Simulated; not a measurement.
Predict the output of the script below (the Python package of the program (0.2.0)).

The script reads `c2h5bs.xyz`:
```text
9

B    -0.43130    0.54660   -0.51440
C     1.03760    0.38770   -0.06420
S     0.81500   -1.08770    0.92990
C    -0.73160   -0.70990    0.33060
H    -1.08110    1.34840   -1.21190
H     1.70500    0.21650   -0.93370
H     1.42020    1.25040    0.55110
H    -1.14940   -1.52290   -0.31640
H    -1.49590   -0.47540    1.21190
```

`c2h5bs_bde.py`
```python
# -*- coding: utf-8 -*-
"""X-H bond energies of C2H5BS without relaxation."""

import dft as az


def single_point(molecule, charge=0, unpaired=0):
    calc = molecule.calculation().basis(gaussian="def2-TZVPP").functional("pbe0")
    if charge:
        calc = calc.charge(charge)
    if unpaired:
        calc = calc.spin("collinear", total=unpaired)
    return calc.run(threads=1).report["free_energy_ev"]

def without(molecule, index):
    rest = az.Crystal.molecule()
    for i, site in enumerate(molecule.cartesian_sites):
        if i != index:
            rest = rest.atom(site.symbol, site.position_ang)
    return rest

mol = az.Crystal.molecule_from_extxyz("c2h5bs.xyz")

whole = single_point(mol, 0)
hydrogen = single_point(az.Crystal.molecule().atom("H", (0, 0, 0)), 0, 1)
print(f"E(molecule) = {whole:.5f} eV, E(H) = {hydrogen:.5f} eV")
for index in [4, 8]:
    radical = single_point(without(mol, index), 0, 1)
    print(f"H{index}: homolysis {(radical + hydrogen - whole):.3f} eV")
```

```console
$ python c2h5bs_bde.py
E(molecule) = -13659.34826 eV, E(H) = -13.63389 eV
H4: homolysis 4.660 eV
H8: homolysis 3.804 eV
```

What to keep in mind:
- Total energies depend on the basis set; only differences at equal settings carry meaning.
- The geometry is a force-field or estimated start, not a minimum of this method, and the basis set is short of its limit. All parts are taken at fixed geometry, without zero-point energy.
- It ran for 26 s on 1 thread of Arm Neoverse V2, with other jobs on the host, peak memory 0.51 GiB.
